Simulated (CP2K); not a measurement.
# CH4BClSSe (SMILES CSB(Cl)[SeH]): a first try and a second

Aim: a single-point energy of CH4BClSSe at IPEA1-xTB.

Program for the calculation: CP2K 2026.2.

6 further runs of the same task are left out: 1 that didn't finish, 5 set aside as unsound or not needed.

**1. Starting point**

CH4BClSSe: 9 atoms, total charge 0, spin state singlet. As SMILES, `CSB(Cl)[SeH]`. Geometry: a rough force-field guess. This is one conformer, not always the lowest.

Bond lengths: C1–S2 1.787 Å, S2–B3 1.902 Å, B3–Cl4 1.814 Å, B3–Se5 2.001 Å, C1–H6 1.047 Å, C1–H7 1.138 Å, C1–H8 1.139 Å, Se5–H9 1.540 Å. Some angles: C1–S2–B3 95.3°, S2–B3–Cl4 120.1°, S2–B3–Se5 119.2°, Cl4–B3–Se5 120.6°, S2–C1–H6 113.4°, S2–C1–H7 109.2°, S2–C1–H8 107.9°, B3–Se5–H9 91.7°, H6–C1–H7 109.5°, H6–C1–H8 110.3°.

**2. First attempt**

molecule.xyz reads:

```xyz
9

C     -0.321600    -1.423300     0.196500
S      1.325800    -0.817100    -0.140300
B      0.778100     0.950800    -0.576600
Cl     0.471000     1.406700    -2.305600
Se     0.695900     2.331400     0.869300
H     -0.346000    -2.435400     0.464000
H     -0.787100    -0.798800     1.026800
H     -0.956100    -1.245200    -0.732700
H     -0.771400     1.984700     1.181600
```

run.inp reads:

```
&GLOBAL
    PROJECT_NAME run
    RUN_TYPE ENERGY
    PRINT_LEVEL MEDIUM
&END GLOBAL

&FORCE_EVAL
    METHOD QUICKSTEP
    &DFT
        &QS
            METHOD XTB
            EPS_DEFAULT 1.0E-10
            &XTB
                GFN_TYPE TBLITE
                &TBLITE
                    METHOD IPEA1
                &END TBLITE
                CHECK_ATOMIC_CHARGES F
            &END XTB
        &END QS
        # isolated system
        &POISSON
            PERIODIC NONE
            POISSON_SOLVER ANALYTIC
        &END POISSON
        &SCF
            SCF_GUESS ATOMIC
            EPS_SCF 1.0E-06
            MAX_SCF 150
            ADDED_MOS 2
            &DIAGONALIZATION
                ALGORITHM STANDARD
            &END DIAGONALIZATION
            &MIXING
                METHOD DIRECT_P_MIXING
                ALPHA 0.4
            &END MIXING
            &SMEAR ON
                METHOD FERMI_DIRAC
                ELECTRONIC_TEMPERATURE [K] 300
            &END SMEAR
        &END SCF
        # extra output
        &PRINT
            &MOMENTS
                PERIODIC F
                REFERENCE COM
                MAX_MOMENT 1
            &END MOMENTS
            &MO ON
                ENERGIES T
                OCCUPATION_NUMBERS T
                NDIGITS 6
                &EACH
                    QS_SCF 0
                &END EACH
                ADD_LAST NUMERIC
            &END MO
            &HIRSHFELD OFF
            &END HIRSHFELD
        &END PRINT
    &END DFT
    &SUBSYS
        # vacuum box
        &CELL
            ABC [Ang] 10.3 12.8 11.5
            PERIODIC NONE
        &END CELL
        &TOPOLOGY
            COORD_FILE_NAME molecule.xyz
            COORD_FILE_FORMAT XYZ
            &CENTER_COORDINATES
            &END CENTER_COORDINATES
        &END TOPOLOGY
    &END SUBSYS
&END FORCE_EVAL
```

Started as:

```
$ OMP_NUM_THREADS=1 cp2k.psmp -i run.inp -o run.out
```

What it wrote:

```text
*******************************************************************************
 *   ___                                                                       *
 *  /   \                                                                      *
 * [ABORT]                                                                     *
 *  \___/                            Unknown unit: Ang                         *
 *    |                                                                        *
 *  O/|                                                                        *
 * /| |                                                                        *
 * / \                                                   common/cp_units.F:384 *
 *******************************************************************************

 ===== Routine Calling Stack =====

            6 val_create_parsing
            5 section_vals_parse
            4 section_vals_parse
            3 section_vals_parse
            2 section_vals_parse
            1 read_input

Program received signal SIGABRT: Process abort signal.

Backtrace for this error:
#0  0x5d42eb68f957 in ???
#1  0x5d430bf44cac in __pthread_kill_implementation
#2  0x5d430beebfb7 in raise
#3  0x5d430bed5d37 in abort
#4  0x5d42ebd62d83 in ???
#5  0x5d42ebd64297 in ???
#6  0x5d42ebd64497 in ???
#7  0x5d42ebd99b03 in ???
#8  0x5d42ebed09a7 in ???
#9  0x5d42ebed1aab in ???
#10  0x5d42ebed367b in ???
#11  0x5d42ebed38f7 in ???
#12  0x5d42ebed38f7 in ???
#13  0x5d42ebed38f7 in ???
#14  0x5d42eb7a9807 in ???
#15  0x5d42ec014e8b in ???
#16  0x5d42ec019d0b in ???
#17  0x5d42eb730db3 in ???
#18  0x5d42eb72ef13 in ???
#19  0x5d430bed6573 in __libc_start_call_main
#20  0x5d430bed6657 in __libc_start_main_impl
#21  0x5d42eb72f06f in ???
#22  0xffffffffffffffff in ???
```

Wall time 0.22 s (1 thread of Arm Neoverse V1, shared host).

**3. What went wrong**

The input was rejected.

The telling line is `\___/                            Unknown unit: Ang`. What is wrong: the input holds a word that the program doesn't know.

**4. The mended input**

molecule.xyz is that of step 2.

mol.inp reads:

```
&GLOBAL
  PROJECT_NAME mol
  RUN_TYPE ENERGY
  PRINT_LEVEL MEDIUM
&END GLOBAL

&FORCE_EVAL
  METHOD QS
  &DFT
    &QS
      METHOD XTB
      EPS_DEFAULT 1.0E-08
      &XTB
        GFN_TYPE TBLITE
        &TBLITE
          METHOD IPEA1
        &END TBLITE
        CHECK_ATOMIC_CHARGES F
      &END XTB
    &END QS
    ! cluster boundary conditions
    &POISSON
      PERIODIC NONE
      POISSON_SOLVER ANALYTIC
    &END POISSON
    ! self-consistent field
    &SCF
      SCF_GUESS ATOMIC
      EPS_SCF 1.0E-06
      MAX_SCF 74
      ADDED_MOS 2
      MAX_DIIS 8
      &DIAGONALIZATION
        ALGORITHM STANDARD
      &END DIAGONALIZATION
      &MIXING
        METHOD DIRECT_P_MIXING
        ALPHA 0.05
      &END MIXING
      &SMEAR ON
        METHOD FERMI_DIRAC
        ELECTRONIC_TEMPERATURE [K] 300
      &END SMEAR
    &END SCF
    ! extra output
    &PRINT
      &MOMENTS
        PERIODIC F
        REFERENCE COM
        MAX_MOMENT 1
      &END MOMENTS
      &MO ON
        ENERGIES T
        OCCUPATION_NUMBERS T
        NDIGITS 6
        &EACH
          QS_SCF 0
        &END EACH
        ADD_LAST NUMERIC
      &END MO
      &HIRSHFELD OFF
      &END HIRSHFELD
    &END PRINT
  &END DFT
  &SUBSYS
    &CELL
      ABC 10.3 12.8 11.5
      PERIODIC NONE
    &END CELL
    &TOPOLOGY
      COORD_FILE_NAME molecule.xyz
      COORD_FILE_FORMAT XYZ
      &CENTER_COORDINATES
      &END CENTER_COORDINATES
    &END TOPOLOGY
  &END SUBSYS
&END FORCE_EVAL
```

Started as:

```
$ OMP_NUM_THREADS=1 cp2k.psmp mol.inp > mol.out
```

What it wrote:

```text
CP2K| version string:                                       CP2K version 2026.2
[...]
 GLOBAL| Method name                                                        CP2K
[...]
 GLOBAL| Run type                                                         ENERGY
[...]
                             - Atoms:                                          9
[...]
                             - Spherical basis functions:                     45
[...]
 Number of electrons:                                                         30
[...]
  *** SCF run converged in    16 steps ***
[...]
  Fermi energy:                                                -0.34399175631212
[...]
 TB_DIPOLE| Moment [Debye]         -2.06642397      -0.58016887       1.13026280
 TB_DIPOLE| Derivative [a.u.]       0.00000000       0.00000000       0.00000000
[...]
 ENERGY| Total FORCE_EVAL ( QS ) energy [hartree]            -17.906896583006262
[...]
```

Wall time 0.28 s (1 thread of Arm Neoverse V1, shared host).

**5. Summary of results**

Level: IPEA1-xTB.

| quantity | value |
| --- | --- |
| total energy | -17.90690 Eh |
| dipole moment (from atomic charges alone) | 2.43 D |
| HOMO energy | -11.15 eV |
| LUMO energy | -8.46 eV |
| HOMO–LUMO gap | 2.68 eV |

**Reading.** The dipole comes from point charges on the atoms alone, without atomic dipoles, so it is partial.
